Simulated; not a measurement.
# CsBr: what the functional changes

How much do pressure and electronic structure of CsBr hang on the functional? The cell is held and solved under LDA, PBEsol, r²SCAN. Some runs scale the volume too.

Method: DFT, scalar-relativistic, functionals as named in each step.

1 further run of the same task is left out (set aside as unsound or not needed).

### Step 1. The system as given

Symmetry: Fm-3m, No. 225, cubic system. Conventional cell: a = 7.384 Å, b = 7.384 Å, c = 7.384 Å, α = 90.00°, β = 90.00°, γ = 90.00°. Cs (site symmetry m-3m) is surrounded by 6 Br at 3.69 Å. Br (site symmetry m-3m) has 6 Cs at 3.69 Å as nearest neighbours.

As a file:

```
CELL_PARAMETERS angstrom
0.00000 3.69216 3.69216
3.69216 0.00000 3.69216
3.69216 3.69216 0.00000
ATOMIC_POSITIONS crystal
Cs 0.00000 0.00000 0.00000
Br 0.50000 0.50000 0.50000
```

Atoms are numbered in the order of the input: Cs1, Br2.

### Step 2. LDA, LAPW

Contents of input.yaml:

```yaml
crystal:
  lattice:
    - [0.0, 3.6921558732, 3.6921558732]
    - [3.6921558732, 0.0, 3.6921558732]
    - [3.6921558732, 3.6921558732, 0.0]
  atoms:
    - { symbol: Cs, position: [0.0, 0.0, 0.0] }
    - { symbol: Br, position: [0.5, 0.5, 0.5] }
kpoints:
  mp_grid: { grid: [10, 10, 10] }
  band_path:
    path:
      - [0.0, 0.0, 0.0]
      - [0.5, 0.0, 0.5]
      - [0.625, 0.25, 0.625]
      - [0.375, 0.375, 0.75]
      - [0.0, 0.0, 0.0]
      - [0.5, 0.5, 0.5]
      - [0.5, 0.25, 0.75]
      - [0.5, 0.0, 0.5]
    npoints: 5
scf:
  occupations: { method: fermi_dirac, width: 0.03 }
hamiltonian:
  xc: lda
  pseudopotentials: { kind: all_electron, lapw: { basis_error: 0.001 } }
output:
  forces: true
  stress: true
  eigenvalues: true
```

The run is started by

```console
dft run input.yaml --threads 1 --pin off --max-ram 2048MiB --backend cpu --events-out ev --progress --plain --runs-dir out
```

The program printed, shortened:

```text
LAPW: plane waves up to 5.187 Å⁻¹, error target 1.0e-3 eV per atom; small_component_spin mean_spin; Br in spheres of 1.809 Å, 23 of its electrons in bands, Dirac shells []; Cs in spheres of 1.883 Å, 25 of its electrons in bands, Dirac shells []
[...]
Pseudopotentials: kind: all_electron
Pseudopotential: Cs, LAPW, valence charge 25, Koelling and Harmon's equation, gaussian nucleus
Pseudopotential: Br, LAPW, valence charge 23, Koelling and Harmon's equation, gaussian nucleus
Functional definition: SPW92
[...]
Crystal: 2 atoms, lattice volume = 100.663 Å³
Basis set: ecut = 102.51833883587398 eV, 259 PW (Γ), exchange–correlation at level 2
Bands: 29, of which v1, the nominal top of the filled ones, is band 24 counted from 1 (23 counted from 0)
Symmetry: 48 space group operations
Space group: Fm-3m (ITA 225), of the structure as read, at distance tolerance 4.7e-5 Å
k-points: 47 of 1000
[...]
SCF iter   1: F=—  HF=-282559.596555 eV  |F-HF|=—  |Δ(HF+E_count)|=         —  Δρ=1.17e-2  dr2=4.41e-1  ethr=9.19e-4  ⟨swp⟩=2.4  Hψ=8021  notcnv=0
[...]
SCF iter   8: F=-282559.295984 eV  HF=-282559.295984 eV  |F-HF|=1.99e-8  |Δ(HF+E_count)|=   9.96e-7  Δρ=2.39e-6  dr2=1.41e-8  ethr=9.94e-10  ⟨swp⟩=3.0  Hψ=4586  notcnv=0
[...]
NSCF: frozen V_eff on 36 k-points
SCF converged after 8 iterations
Free energy (F): -282559.295984 eV
[...]
E sigma→0 (E₀):  -282559.295984 eV
Fermi energy:    4.552393 eV
[...]
--- Forces (eV/Å), atoms counted from 1 ---
  atom   1  Cs    -0.00000000     0.00000000    -0.00000000
  atom   2  Br     0.00000000    -0.00000000     0.00000000
[...]
--- Stress (GPa, compression-positive) ---
       -1.665387      -0.000000       0.000000
       -0.000000      -1.665387      -0.000000
        0.000000      -0.000000      -1.665387
  P = ⅓ Tr σ = -1.6654 GPa (-16.654 kbar)
--- Band table (eV; the first three rows and the last of 47) ---
[...]
```

It took 12 s on 1 thread, shared host.

Read from it: pressure -1.67 GPa; gap 3.88 eV, direct at Γ.

### Step 3. LDA, PAW

input.yaml: that of step 2 with these lines changed.

```diff
@@ -25,3 +25,3 @@
   xc: lda
-  pseudopotentials: { kind: all_electron, lapw: { basis_error: 0.001 } }
+  pseudopotentials: { kind: paw }
 output:
@@ -30 +30,2 @@
   eigenvalues: true
+  efg: { contact_densities: true }
```

The run is started by

```console
dft run input.yaml --threads 1 --pin off --max-ram 2048MiB --backend cpu --events-out ev --progress --plain --runs-dir out
```

The program printed, shortened:

```text
Cs: output.efg is read without spin–orbit coupling, which moves field gradients at and beside such atoms by some per cent and up to a factor of two; PAW files take it under magnetization.noncollinear and magnetization.spin_orbit
[...]
Pseudopotentials: kind: paw
Pseudopotential: Cs, paw, valence charge 9, recommended cutoff 420 eV (normal)
Pseudopotential: Br, paw, valence charge 7, recommended cutoff 420 eV (normal)
[... 1 set-up line as earlier in the session ...]
[...]
Crystal: 2 atoms, lattice volume = 100.663 Å³
Basis set: ecut = 420 eV, 1989 PW (Γ)
Bands: 12, of which v1, the nominal top of the filled ones, is band 8 counted from 1 (7 counted from 0)
[... 2 set-up lines as earlier in the session ...]
k-points: 47 of 1000
[...]
Fermi energy:    2.676740 eV
[...]
--- Forces (eV/Å), atoms counted from 1 ---
  atom   1  Cs    -0.00000000     0.00000000     0.00000000
  atom   2  Br     0.00000000    -0.00000000    -0.00000000
[...]
--- Stress (GPa, compression-positive) ---
       -1.666407      -0.000000      -0.000000
        0.000000      -1.666407      -0.000000
        0.000000       0.000000      -1.666407
  P = ⅓ Tr σ = -1.6664 GPa (-16.664 kbar)
--- PAW observables at the nuclei: V_zz in 10²¹ V/m², potentials from the cell's mean, atoms counted from 1 ---
  atom   1  Cs V_zz =    -0.000000   η = 0.0000   by run symmetry: forbidden
            electrostatic potential = -9371.566447 V   contact ρ = 1893241.307130 e/Å³
  atom   2  Br V_zz =    +0.000000   η = 0.0000   by run symmetry: forbidden
            electrostatic potential = -4905.629168 V   contact ρ = 291861.250469 e/Å³
--- Band table (eV; the first three rows and the last of 47) ---
  k-point 0: bands = ["-18.7749", "-11.4082", "-5.4645", "-5.4645", "-5.4645", "0.6684", "0.6684", "0.6684", "4.5514", "6.9256", "6.9256", "6.9256"]
[...]
```

Run time: 7 s. Hardware: 1 thread, shared host.

This run gives: pressure -1.67 GPa; gap 3.88 eV, direct at Γ.

### Step 4. LDA, LAPW, volume × 1.04

Contents of input.yaml:

```yaml
crystal:
  lattice:
    - [0.0, 3.7407424433, 3.7407424433]
    - [3.7407424433, 0.0, 3.7407424433]
    - [3.7407424433, 3.7407424433, 0.0]
  atoms:
    - { symbol: Cs, position: [0.0, 0.0, 0.0] }
    - { symbol: Br, position: [0.5, 0.5, 0.5] }
kpoints:
  mp_grid: { grid: [10, 10, 10] }
scf:
  occupations: { method: fermi_dirac, width: 0.03 }
hamiltonian:
  xc: lda
  pseudopotentials: { kind: all_electron, lapw: { basis_error: 0.001 } }
output:
  forces: true
  stress: true
  eigenvalues: true
```

The run is started by

```console
dft run input.yaml --threads 1 --pin off --max-ram 2048MiB --backend cpu --events-out ev --progress --plain --runs-dir out
```

The program printed, shortened:

```text
LAPW: plane waves up to 5.112 Å⁻¹, error target 1.0e-3 eV per atom; small_component_spin mean_spin; Br in spheres of 1.833 Å, 23 of its electrons in bands, Dirac shells []; Cs in spheres of 1.907 Å, 25 of its electrons in bands, Dirac shells []
[...]
[... 4 set-up lines as earlier in the session ...]
[...]
Crystal: 2 atoms, lattice volume = 104.690 Å³
Basis set: ecut = 99.57490855304562 eV, 259 PW (Γ), exchange–correlation at level 2
Bands: 29, of which v1, the nominal top of the filled ones, is band 24 counted from 1 (23 counted from 0)
[... 2 set-up lines as earlier in the session ...]
k-points: 47 of 1000
[...]
SCF iter   1: F=—  HF=-282559.566949 eV  |F-HF|=—  |Δ(HF+E_count)|=         —  Δρ=1.14e-2  dr2=4.52e-1  ethr=9.43e-4  ⟨swp⟩=2.4  Hψ=8018  notcnv=0
[...]
SCF iter   8: F=-282559.251119 eV  HF=-282559.251119 eV  |F-HF|=2.14e-8  |Δ(HF+E_count)|=   1.01e-6  Δρ=2.38e-6  dr2=1.47e-8  ethr=9.49e-10  ⟨swp⟩=3.0  Hψ=4590  notcnv=0
[...]
SCF converged after 8 iterations
Free energy (F): -282559.251119 eV
[...]
E sigma→0 (E₀):  -282559.251119 eV
Fermi energy:    4.206052 eV
[...]
--- Forces (eV/Å), atoms counted from 1 ---
  atom   1  Cs    -0.00000000     0.00000000    -0.00000000
  atom   2  Br     0.00000000     0.00000000     0.00000000
[...]
--- Stress (GPa, compression-positive) ---
       -1.893535      -0.000000       0.000000
       -0.000000      -1.893535      -0.000000
        0.000000      -0.000000      -1.893535
  P = ⅓ Tr σ = -1.8935 GPa (-18.935 kbar)
--- Band table (eV; the first three rows and the last of 47) ---
[...]
```

Run time: 9.8 s. Hardware: 1 thread, shared host.

Result: pressure -1.89 GPa; gap on the k mesh 3.80 eV.

### Step 5. LDA, PAW, volume × 1.04

input.yaml: that of step 4 with these lines changed.

```diff
@@ -14,3 +14,3 @@
   xc: lda
-  pseudopotentials: { kind: all_electron, lapw: { basis_error: 0.001 } }
+  pseudopotentials: { kind: paw }
 output:
@@ -19 +19,2 @@
   eigenvalues: true
+  efg: { contact_densities: true }
```

The run is started by

```console
dft run input.yaml --threads 1 --pin off --max-ram 2048MiB --backend cpu --events-out ev --progress --plain --runs-dir out
```

The program printed, shortened:

```text
Cs: output.efg is read without spin–orbit coupling, which moves field gradients at and beside such atoms by some per cent and up to a factor of two; PAW files take it under magnetization.noncollinear and magnetization.spin_orbit
[...]
[... 4 set-up lines as earlier in the session ...]
[...]
Crystal: 2 atoms, lattice volume = 104.690 Å³
Basis set: ecut = 420 eV, 2085 PW (Γ)
Bands: 12, of which v1, the nominal top of the filled ones, is band 8 counted from 1 (7 counted from 0)
[... 2 set-up lines as earlier in the session ...]
k-points: 47 of 1000
[...]
Fermi energy:    2.402468 eV
[...]
--- Forces (eV/Å), atoms counted from 1 ---
  atom   1  Cs    -0.00000000     0.00000000     0.00000000
  atom   2  Br     0.00000000     0.00000000     0.00000000
[...]
--- Stress (GPa, compression-positive) ---
       -1.894462      -0.000000      -0.000000
        0.000000      -1.894462      -0.000000
        0.000000      -0.000000      -1.894462
  P = ⅓ Tr σ = -1.8945 GPa (-18.945 kbar)
--- PAW observables at the nuclei: V_zz in 10²¹ V/m², potentials from the cell's mean, atoms counted from 1 ---
  atom   1  Cs V_zz =    -0.000000   η = 0.0000   by run symmetry: forbidden
            electrostatic potential = -9371.154401 V   contact ρ = 1893240.638797 e/Å³
  atom   2  Br V_zz =    +0.000000   η = 0.0000   by run symmetry: forbidden
            electrostatic potential = -4905.322993 V   contact ρ = 291861.358264 e/Å³
--- Band table (eV; the first three rows and the last of 47) ---
  k-point 0: bands = ["-19.0961", "-11.6164", "-5.7843", "-5.7843", "-5.7843", "0.4369", "0.4369", "0.4369", "4.2349", "6.6697", "6.6697", "6.6697"]
[...]
```

Run time: 5.5 s. Hardware: 1 thread, shared host.

This run gives: pressure -1.89 GPa; gap on the k mesh 3.80 eV.

### Step 6. PBEsol, LAPW

Contents of input.yaml:

```yaml
crystal:
  lattice:
    - [0.0, 3.6921558732, 3.6921558732]
    - [3.6921558732, 0.0, 3.6921558732]
    - [3.6921558732, 3.6921558732, 0.0]
  atoms:
    - { symbol: Cs, position: [0.0, 0.0, 0.0] }
    - { symbol: Br, position: [0.5, 0.5, 0.5] }
kpoints:
  mp_grid: { grid: [10, 10, 10] }
  band_path:
    path:
      - [0.0, 0.0, 0.0]
      - [0.5, 0.0, 0.5]
      - [0.625, 0.25, 0.625]
      - [0.375, 0.375, 0.75]
      - [0.0, 0.0, 0.0]
      - [0.5, 0.5, 0.5]
      - [0.5, 0.25, 0.75]
      - [0.5, 0.0, 0.5]
    npoints: 5
scf:
  occupations: { method: fermi_dirac, width: 0.03 }
hamiltonian:
  xc: pbesol
  pseudopotentials: { kind: all_electron, lapw: { basis_error: 0.001 } }
output:
  forces: true
  stress: true
  eigenvalues: true
```

The run is started by

```console
dft run input.yaml --threads 1 --pin off --max-ram 2048MiB --backend cpu --events-out ev --progress --plain --runs-dir out
```

The program printed, shortened:

```text
LAPW: plane waves up to 5.188 Å⁻¹, error target 1.0e-3 eV per atom; small_component_spin mean_spin; Br in spheres of 1.810 Å, 23 of its electrons in bands, Dirac shells []; Cs in spheres of 1.882 Å, 25 of its electrons in bands, Dirac shells []
[...]
[... 3 set-up lines as earlier in the session ...]
Functional definition: PBEsol
[...]
Crystal: 2 atoms, lattice volume = 100.663 Å³
Basis set: ecut = 102.56169169668287 eV, 259 PW (Γ), exchange–correlation at level 2
Bands: 29, of which v1, the nominal top of the filled ones, is band 24 counted from 1 (23 counted from 0)
[... 2 set-up lines as earlier in the session ...]
k-points: 47 of 1000
[...]
SCF iter   1: F=—  HF=-282682.877921 eV  |F-HF|=—  |Δ(HF+E_count)|=         —  Δρ=1.16e-2  dr2=4.37e-1  ethr=9.10e-4  ⟨swp⟩=2.5  Hψ=8028  notcnv=0
[...]
SCF iter   8: F=-282682.624712 eV  HF=-282682.624712 eV  |F-HF|=2.12e-7  |Δ(HF+E_count)|=   1.08e-5  Δρ=4.34e-6  dr2=4.55e-8  ethr=2.98e-9  ⟨swp⟩=3.2  Hψ=4757  notcnv=0
[...]
NSCF: frozen V_eff on 36 k-points
SCF converged after 8 iterations
Free energy (F): -282682.624712 eV
[...]
E sigma→0 (E₀):  -282682.624712 eV
Fermi energy:    4.888185 eV
[...]
--- Forces (eV/Å), atoms counted from 1 ---
  atom   1  Cs    -0.00000000     0.00000000     0.00000000
  atom   2  Br     0.00000000     0.00000000     0.00000000
[...]
--- Stress (GPa, compression-positive) ---
       -0.793078       0.000000       0.000000
        0.000000      -0.793078       0.000000
        0.000000       0.000000      -0.793078
  P = ⅓ Tr σ = -0.7931 GPa (-7.931 kbar)
--- Band table (eV; the first three rows and the last of 47) ---
[...]
```

Wall time 13 s (1 thread, shared host).

In short: pressure -0.79 GPa; gap 4.16 eV, direct at Γ.

### Step 7. PBEsol, PAW

input.yaml: that of step 6 with these lines changed.

```diff
@@ -25,3 +25,3 @@
   xc: pbesol
-  pseudopotentials: { kind: all_electron, lapw: { basis_error: 0.001 } }
+  pseudopotentials: { kind: paw }
 output:
@@ -30 +30,2 @@
   eigenvalues: true
+  efg: { contact_densities: true }
```

The run is started by

```console
dft run input.yaml --threads 1 --pin off --max-ram 2048MiB --backend cpu --events-out ev --progress --plain --runs-dir out
```

The program printed, shortened:

```text
Cs: output.efg is read without spin–orbit coupling, which moves field gradients at and beside such atoms by some per cent and up to a factor of two; PAW files take it under magnetization.noncollinear and magnetization.spin_orbit
[...]
[... 4 set-up lines as earlier in the session ...]
[...]
Crystal: 2 atoms, lattice volume = 100.663 Å³
Basis set: ecut = 420 eV, 1989 PW (Γ), exchange–correlation on 72×72×72 points (8 copies of the dense FFT grid, shifted against one another)
Bands: 12, of which v1, the nominal top of the filled ones, is band 8 counted from 1 (7 counted from 0)
[... 2 set-up lines as earlier in the session ...]
k-points: 47 of 1000
[...]
Fermi energy:    3.014813 eV
[...]
--- Forces (eV/Å), atoms counted from 1 ---
  atom   1  Cs    -0.00000000    -0.00000000     0.00000000
  atom   2  Br     0.00000000    -0.00000000     0.00000000
[...]
--- Stress (GPa, compression-positive) ---
       -0.793890       0.000000       0.000000
       -0.000000      -0.793890       0.000000
        0.000000      -0.000000      -0.793890
  P = ⅓ Tr σ = -0.7939 GPa (-7.939 kbar)
--- PAW observables at the nuclei: V_zz in 10²¹ V/m², potentials from the cell's mean, atoms counted from 1 ---
  atom   1  Cs V_zz =    +0.000000   η = 0.0000   by run symmetry: forbidden
            electrostatic potential = -9371.301184 V   contact ρ = 1897983.736608 e/Å³
  atom   2  Br V_zz =    +0.000000   η = 0.0000   by run symmetry: forbidden
            electrostatic potential = -4905.402097 V   contact ρ = 292708.768880 e/Å³
--- Band table (eV; the first three rows and the last of 47) ---
  k-point 0: bands = ["-18.5539", "-11.1530", "-5.2950", "-5.2950", "-5.2950", "0.8662", "0.8662", "0.8662", "5.0272", "7.2718", "7.2718", "7.2718"]
[...]
```

Run time: 7.7 s. Hardware: 1 thread, shared host.

In short: pressure -0.79 GPa; gap 4.16 eV, direct at Γ.

### Step 8. r²SCAN, LAPW

input.yaml: that of step 7 with these lines changed.

```diff
@@ -24,4 +24,4 @@
 hamiltonian:
-  xc: pbesol
-  pseudopotentials: { kind: paw }
+  xc: r2scan
+  pseudopotentials: { kind: all_electron, lapw: { basis_error: 0.001 } }
 output:
@@ -30,2 +30 @@
   eigenvalues: true
-  efg: { contact_densities: true }
```

The run is started by

```console
dft run input.yaml --threads 1 --pin off --max-ram 2048MiB --backend cpu --events-out ev --progress --plain --runs-dir out
```

The program printed, shortened:

```text
LAPW: plane waves up to 5.196 Å⁻¹, error target 1.0e-3 eV per atom; small_component_spin mean_spin; Br in spheres of 1.813 Å, 23 of its electrons in bands, Dirac shells []; Cs in spheres of 1.879 Å, 25 of its electrons in bands, Dirac shells []
[...]
[... 3 set-up lines as earlier in the session ...]
Functional definition: r2SCAN
[...]
Crystal: 2 atoms, lattice volume = 100.663 Å³
Basis set: ecut = 102.84406239834635 eV, 259 PW (Γ), exchange–correlation at level 3
Bands: 29, of which v1, the nominal top of the filled ones, is band 24 counted from 1 (23 counted from 0)
[... 2 set-up lines as earlier in the session ...]
k-points: 47 of 1000
[...]
the basis was enlarged: its passes take 2.9 MiB over the memory plan, 1 of 1 planned eigensolver slots
[...]
SCF iter   8: F=-282854.753845 eV  HF=-282854.753845 eV  |F-HF|=3.46e-8  |Δ(HF+E_count)|=   1.56e-6  Δρ=2.27e-6  dr2=1.10e-8  dr2_τ=6.20e-9  ethr=4.71e-10  ⟨swp⟩=3.0  Hψ=4700  notcnv=0
[...]
NSCF: frozen V_eff on 36 k-points
SCF converged after 8 iterations
Free energy (F): -282854.753845 eV
[...]
E sigma→0 (E₀):  -282854.753845 eV
Fermi energy:    4.943771 eV
[...]
--- Forces (eV/Å), atoms counted from 1 ---
  atom   1  Cs    -0.00000000     0.00000000    -0.00000000
  atom   2  Br     0.00000000    -0.00000000    -0.00000000
[...]
--- Stress (GPa, compression-positive) ---
       -0.309621       0.000000       0.000000
        0.000000      -0.309621       0.000000
        0.000000       0.000000      -0.309621
  P = ⅓ Tr σ = -0.3096 GPa (-3.096 kbar)
--- Band table (eV; the first three rows and the last of 47) ---
[...]
```

Wall time 15 s (1 thread, shared host).

This run gives: pressure -0.31 GPa; gap 4.84 eV, direct at Γ.

### Step 9. r²SCAN, PAW

input.yaml: that of step 8 with these lines changed.

```diff
@@ -25,3 +25,3 @@
   xc: r2scan
-  pseudopotentials: { kind: all_electron, lapw: { basis_error: 0.001 } }
+  pseudopotentials: { kind: paw }
 output:
@@ -30 +30,2 @@
   eigenvalues: true
+  efg: { contact_densities: true }
```

The run is started by

```console
dft run input.yaml --threads 1 --pin off --max-ram 2048MiB --backend cpu --events-out ev --progress --plain --runs-dir out
```

The program printed, shortened:

```text
Cs: output.efg is read without spin–orbit coupling, which moves field gradients at and beside such atoms by some per cent and up to a factor of two; PAW files take it under magnetization.noncollinear and magnetization.spin_orbit
[...]
[... 1 set-up line as earlier in the session ...]
Pseudopotential: Cs, paw, valence charge 9, recommended cutoff 500 eV (meta_gga)
Pseudopotential: Br, paw, valence charge 7, recommended cutoff 500 eV (meta_gga)
[... 1 set-up line as earlier in the session ...]
[...]
Crystal: 2 atoms, lattice volume = 100.663 Å³
Basis set: ecut = 500 eV, 2637 PW (Γ), exchange–correlation on 160×160×160 points (64 copies of the dense FFT grid, shifted against one another)
Bands: 12, of which v1, the nominal top of the filled ones, is band 8 counted from 1 (7 counted from 0)
[... 2 set-up lines as earlier in the session ...]
k-points: 47 of 1000
[...]
Fermi energy:    3.072947 eV
[...]
--- Forces (eV/Å), atoms counted from 1 ---
  atom   1  Cs    -0.00000000     0.00000000     0.00000000
  atom   2  Br     0.00000000     0.00000000    -0.00000000
[...]
--- Stress (GPa, compression-positive) ---
       -0.309458       0.000000       0.000000
       -0.000000      -0.309458      -0.000000
        0.000000      -0.000000      -0.309458
  P = ⅓ Tr σ = -0.3095 GPa (-3.095 kbar)
--- PAW observables at the nuclei: V_zz in 10²¹ V/m², potentials from the cell's mean, atoms counted from 1 ---
  atom   1  Cs V_zz =    -0.000000   η = 0.0000   by run symmetry: forbidden
            electrostatic potential = -9370.513450 V   contact ρ = 1899490.011669 e/Å³
  atom   2  Br V_zz =    +0.000000   η = 0.0000   by run symmetry: forbidden
            electrostatic potential = -4905.476812 V   contact ρ = 292994.807553 e/Å³
--- Band table (eV; the first three rows and the last of 47) ---
  k-point 0: bands = ["-19.3289", "-11.8360", "-5.7325", "-5.7325", "-5.7325", "0.5853", "0.5853", "0.5853", "5.4216", "7.5866", "7.5866", "7.5866"]
[...]
```

It took 15 s on 1 thread, shared host.

Result: pressure -0.31 GPa; gap 4.84 eV, direct at Γ.

(Continued in part 2 of 2.)
